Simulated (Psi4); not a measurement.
# GeH4O2 (SMILES [OH][GeH2][OH]) at B3LYP/6-31G(d) (Cartesian functions)

What is the vertical singlet–triplet gap of GeH4O2 at B3LYP/6-31G* (Cartesian functions)? 

The calculation is run with Psi4 1.11.

2 further runs of the same task are left out: 2 set aside as unsound or not needed. Runs told in other sessions of the task aren't counted.

### Step 1. The structure to begin with

GeH4O2: 7 atoms, total charge 0, spin state singlet. SMILES: `[OH][GeH2][OH]`. Geometry: relaxed at PBE0-D4/def2-TZVP. This is one conformer, not always the lowest.

Bond lengths: O1–Ge2 1.776 Å, Ge2–O3 1.773 Å, O1–H4 0.959 Å, Ge2–H5 1.543 Å, Ge2–H6 1.525 Å, O3–H7 0.959 Å. Angles: O1–Ge2–O3 110.8°, O1–Ge2–H5 108.6°, O1–Ge2–H6 106.6°, O3–Ge2–H5 109.7°, O3–Ge2–H6 104.9°, Ge2–O1–H4 113.3°, Ge2–O3–H7 113.6°, H5–Ge2–H6 116.1°.

### Step 2. Energy and forces at B3LYP/6-31G(d) (Cartesian functions)

The input, calc.py:

```python
import psi4

psi4.set_memory('2200 MB')
psi4.set_num_threads(1)
psi4.set_output_file('geh4o2.out', False)

molecule = psi4.geometry("""
0 1
O
Ge 1 1.775697
O 2 1.773283 1 110.80889
H 1 0.959016 2 113.31688 3 -91.49828
H 2 1.542814 3 109.7308 1 -119.91567
H 2 1.524904 5 116.11333 1 -120.07556
H 3 0.959423 2 113.64464 6 -175.24423
units angstrom
symmetry c1
no_reorient
no_com
""")

psi4.set_options({
    'basis': '6-31G*',
    'puream': False,
    'e_convergence': 1e-09,
    'd_convergence': 1e-08,
    'scf_type': 'pk',
    'dft_radial_points': 99,
    'dft_spherical_points': 590,
})

E, wfn = psi4.gradient("B3LYP", return_wfn=True)
psi4.oeprop(wfn, "DIPOLE", "WIBERG_LOWDIN_INDICES", "QUADRUPOLE")
print('gradient / Eh bohr^-1')
print(E.np.round(6))
print(f'energy = {wfn.energy():.10f} Eh')
```

On the command line:

```bash
$ python calc.py
```

geh4o2.out, cut to the lines that bear on the results:

```text
[...]
  Running in c1 symmetry.
[...]
  Nuclear repulsion =  219.679536456981822
[...]
  Multiplicity = 1
[...]
  Nalpha       = 26
  Nbeta        = 26
[...]
    Number of basis functions: 73
[...]
   @RKS iter   1: -2228.04996276789097   -1.91851e+00   4.04700e-02 ADIIS/DIIS
[...]
   @RKS iter  11: -2229.63741625237526   -4.09273e-12   5.87720e-09 DIIS
[...]
    Orbital Energies [Eh]
    ---------------------
    Doubly Occupied:
       1A   -398.775652     2A    -49.830500     3A    -44.355275
       4A    -44.355035     5A    -44.354956     6A    -19.146696
       7A    -19.145509     8A     -6.259596     9A     -4.430905
      10A     -4.430545    11A     -4.429422    12A     -1.240791
      13A     -1.237672    14A     -1.233798    15A     -1.231800
      16A     -1.231657    17A     -0.990274    18A     -0.971185
      19A     -0.579233    20A     -0.486387    21A     -0.450463
      22A     -0.379209    23A     -0.344030    24A     -0.340787
      25A     -0.302925    26A     -0.297665
[...]
  @RKS Final Energy: -2229.63741625237526
   => Energetics <=
    Nuclear Repulsion Energy =            219.6795364569818219
    One-Electron Energy =               -3541.4315602043329818
    Two-Electron Energy =                1170.8479232483869055
    DFT Exchange-Correlation Energy =     -78.7333157534101247
    Empirical Dispersion Energy =           0.0000000000000000
    VV10 Nonlocal Energy =                  0.0000000000000000
    Total Energy =                      -2229.6374162523743507
[...]
  -Total Gradient:
     Atom            X                  Y                   Z
    ------   -----------------  -----------------  -----------------
       1        0.010250789841    -0.001046346475     0.006475861089
       2       -0.001925283005    -0.002956888116    -0.001780335223
       3        0.009720480953     0.004458420491    -0.006468031082
       4       -0.009043988966    -0.000264108225     0.002481755549
       5       -0.002664626515    -0.002579641626    -0.001599547665
       6        0.002057344019    -0.001031412674    -0.000930867493
       7       -0.008386179604     0.003408415557     0.001820120979
[...]
 Multipole Moments:
 ------------------------------------------------------------------------------------
     Multipole            Electronic (a.u.)      Nuclear  (a.u.)        Total (a.u.)
 ------------------------------------------------------------------------------------
 L = 1.  Multiply by 2.5417464519 to convert [e a0] to [Debye]
 Dipole X            :         -0.5230358            1.6083680            1.0853322
 Dipole Y            :          2.3378174           -2.1251327            0.2126847
 Dipole Z            :          1.6751865           -1.6736519            0.0015346
 Magnitude           :                                                    1.1059761
 L = 2.  Multiply by 1.3450342976 to convert [e a0^2] to [Debye ang]
 Quadrupole XX       :        -37.1853751           17.1342286          -20.0511464
 Quadrupole XY       :          1.9653063           -4.1436130           -2.1783067
[...]
```

On the terminal:

```text
gradient / Eh bohr^-1
[[ 0.010251 -0.001046  0.006476]
 [-0.001925 -0.002957 -0.00178 ]
 [ 0.00972   0.004458 -0.006468]
 [-0.009044 -0.000264  0.002482]
 [-0.002665 -0.00258  -0.0016  ]
 [ 0.002057 -0.001031 -0.000931]
 [-0.008386  0.003408  0.00182 ]]
energy = -2229.6374162524 Eh
```

Run time: 11 s. Hardware: 1 thread of AMD EPYC 9R45 (Zen 5), shared host; peak memory 0.96 GiB.

### Step 3. The triplet at the same level

The input, job.json:

```json
{
 "schema_name": "qcschema_input",
 "schema_version": 1,
 "molecule": {
  "schema_name": "qcschema_molecule",
  "schema_version": 2,
  "symbols": ["O", "Ge", "O", "H", "H", "H", "H"],
  "geometry": [-2.81814857, -0.78612607, -0.32862337, 0.04440856, 0.71242675, 0.57693339, 2.54621698, -1.5097022, 0.75702429, -3.08951324, -0.79122833, -2.12046168, 0.68672647, 2.75994501, -1.39669658, -0.32597776, 1.63102262, 3.2830212, 3.07193879, -2.1452171, -0.85755772],
  "molecular_charge": 0,
  "molecular_multiplicity": 3,
  "fix_symmetry": "c1",
  "fix_com": true,
  "fix_orientation": true
 },
 "driver": "gradient",
 "model": {
  "method": "b3lyp",
  "basis": "6-31G*"
 },
 "keywords": {
  "reference": "uks",
  "puream": false,
  "e_convergence": 1e-09,
  "d_convergence": 1e-08,
  "scf_type": "pk",
  "dft_radial_points": 99,
  "dft_spherical_points": 590,
  "maxiter": 100
 }
}
```

On the command line:

```bash
$ psi4 --qcschema job.json -n 1 --memory 2200MB
```

stdout, cut to the lines that bear on the results:

```text
[...]
  Running in c1 symmetry.
[...]
  Nuclear repulsion =  219.679499598505060
[...]
  Multiplicity = 3
[...]
  Nalpha       = 27
  Nbeta        = 25
[...]
    Number of basis functions: 73
[...]
   @UKS iter   1: -2227.67197118679314   -1.54052e+00   4.10532e-02 ADIIS/DIIS
[...]
   @UKS iter  28: -2229.38722147002454   -5.45697e-12   2.38451e-09 DIIS
[...]
   @S^2 Observed:                2.006387428E+00
[...]
  @UKS Final Energy: -2229.38722147002454
   => Energetics <=
    Nuclear Repulsion Energy =            219.6794995985050605
    One-Electron Energy =               -3539.9098818823804322
    Two-Electron Energy =                1169.4895526137804609
    DFT Exchange-Correlation Energy =     -78.6463917999295177
    Empirical Dispersion Energy =           0.0000000000000000
    VV10 Nonlocal Energy =                  0.0000000000000000
    Total Energy =                      -2229.3872214700245422
  UHF NO Occupations:
  HONO-2 :   25  A 1.9977487
  HONO-1 :   26  A 1.0000000
[...]
 Multipole Moments:
 ------------------------------------------------------------------------------------
     Multipole            Electronic (a.u.)      Nuclear  (a.u.)        Total (a.u.)
 ------------------------------------------------------------------------------------
 L = 1.  Multiply by 2.5417464519 to convert [e a0] to [Debye]
 Dipole X            :          0.5181114           -0.4112045            0.1069068
 Dipole Y            :         -5.5118673            5.8855520            0.3736847
 Dipole Z            :        -21.2806116           20.7973811           -0.4832305
 Magnitude           :                                                    0.6201460
[...]
  -Total Gradient:
     Atom            X                  Y                   Z
    ------   -----------------  -----------------  -----------------
       1        0.052661332322     0.021531908681    -0.022081021641
       2        0.007285973687    -0.048915999490     0.011572422147
       3       -0.055056921252     0.031037289423    -0.059415469820
       4        0.003402123853     0.000298844065     0.032246104541
       5       -0.001462980448    -0.014016392770    -0.005481894383
       6        0.001064789036    -0.006569347216    -0.002848151368
       7       -0.007888330389     0.016622308476     0.045999403762
[...]
```

The result, in JSON:

```text
{
 "driver": "gradient",
 "model": {
  "method": "b3lyp",
  "basis": "6-31G*"
 },
 "success": true,
 "return_result": [0.05266133232247878, 0.021531908680565044, -0.022081021641474685, 0.00728597368719305, -0.048915999489780315, 0.011572422147338286, -0.055056921251834146, 0.031037289423293, -0.0594154698203688, 0.0034021238531620826, 0.0002988440648512289, 0.032246104541014925, -0.0014629804484134201, -0.014016392769902936, -0.005481894383047636, 0.0010647890360388663, -0.006569347216252408, -0.0028481513683224213, -0.00788833038949964, 0.016622308476031813, 0.045999403762416874],
 "properties": {
  "calcinfo_nbasis": 73,
  "calcinfo_nmo": 73,
  "calcinfo_nalpha": 27,
  "calcinfo_nbeta": 25,
  "calcinfo_natom": 7,
  "nuclear_repulsion_energy": 219.67949959850506,
  "return_energy": -2229.3872214700245,
  "return_gradient": [0.05266133232247878, 0.021531908680565044, -0.022081021641474685, 0.00728597368719305, -0.048915999489780315, 0.011572422147338286, -0.055056921251834146, 0.031037289423293, -0.0594154698203688, 0.0034021238531620826, 0.0002988440648512289, 0.032246104541014925, -0.0014629804484134201, -0.014016392769902936, -0.005481894383047636, 0.0010647890360388663, -0.006569347216252408, -0.0028481513683224213, -0.00788833038949964, 0.016622308476031813, 0.045999403762416874],
  "scf_one_electron_energy": -3539.9098818823804,
  "scf_two_electron_energy": 1169.4895526137805,
  "scf_xc_energy": -78.64639179992952,
  "scf_dipole_moment": [0.10690683143257973, 0.3736847392703959, -0.48323049842893795],
  "scf_total_energy": -2229.3872214700245,
  "scf_total_gradient": [0.05266133232247878, 0.021531908680565044, -0.022081021641474685, 0.00728597368719305, -0.048915999489780315, 0.011572422147338286, -0.055056921251834146, 0.031037289423293, -0.0594154698203688, 0.0034021238531620826, 0.0002988440648512289, 0.032246104541014925, -0.0014629804484134201, -0.014016392769902936, -0.005481894383047636, 0.0010647890360388663, -0.006569347216252408, -0.0028481513683224213, -0.00788833038949964, 0.016622308476031813, 0.045999403762416874],
  "scf_iterations": 28
 }
}
```

It took 29 s on 1 thread of AMD EPYC 9R45 (Zen 5), shared host; peak memory 0.96 GiB.

### Step 4. Results

Level: B3LYP/6-31G* (Cartesian functions).

```
                                        quantity           value
                           singlet: total energy  -2229.63742 Eh
                          singlet: dipole moment          2.81 D
                            singlet: HOMO energy        -8.10 eV
                            singlet: LUMO energy         0.36 eV
                          singlet: HOMO–LUMO gap         8.46 eV
               singlet: largest force on an atom      0.643 eV/Å
                           triplet: total energy  -2229.38722 Eh
                          triplet: dipole moment          1.58 D
     triplet: HOMO energy (highest over α and β)        -1.80 eV
                                   triplet: ⟨S²⟩           2.006
               triplet: largest force on an atom      4.461 eV/Å
vertical energy of the triplet above the singlet        6.808 eV
```

In words: At this shape the triplet lies 6.81 eV (157 kcal/mol) above the singlet. The largest force (singlet) is 0.64 eV/Å: the shape isn't a stationary point for this species at this level. With no_com the log's rotational constants are taken about the origin, not the centre of mass, so they aren't the molecule's.
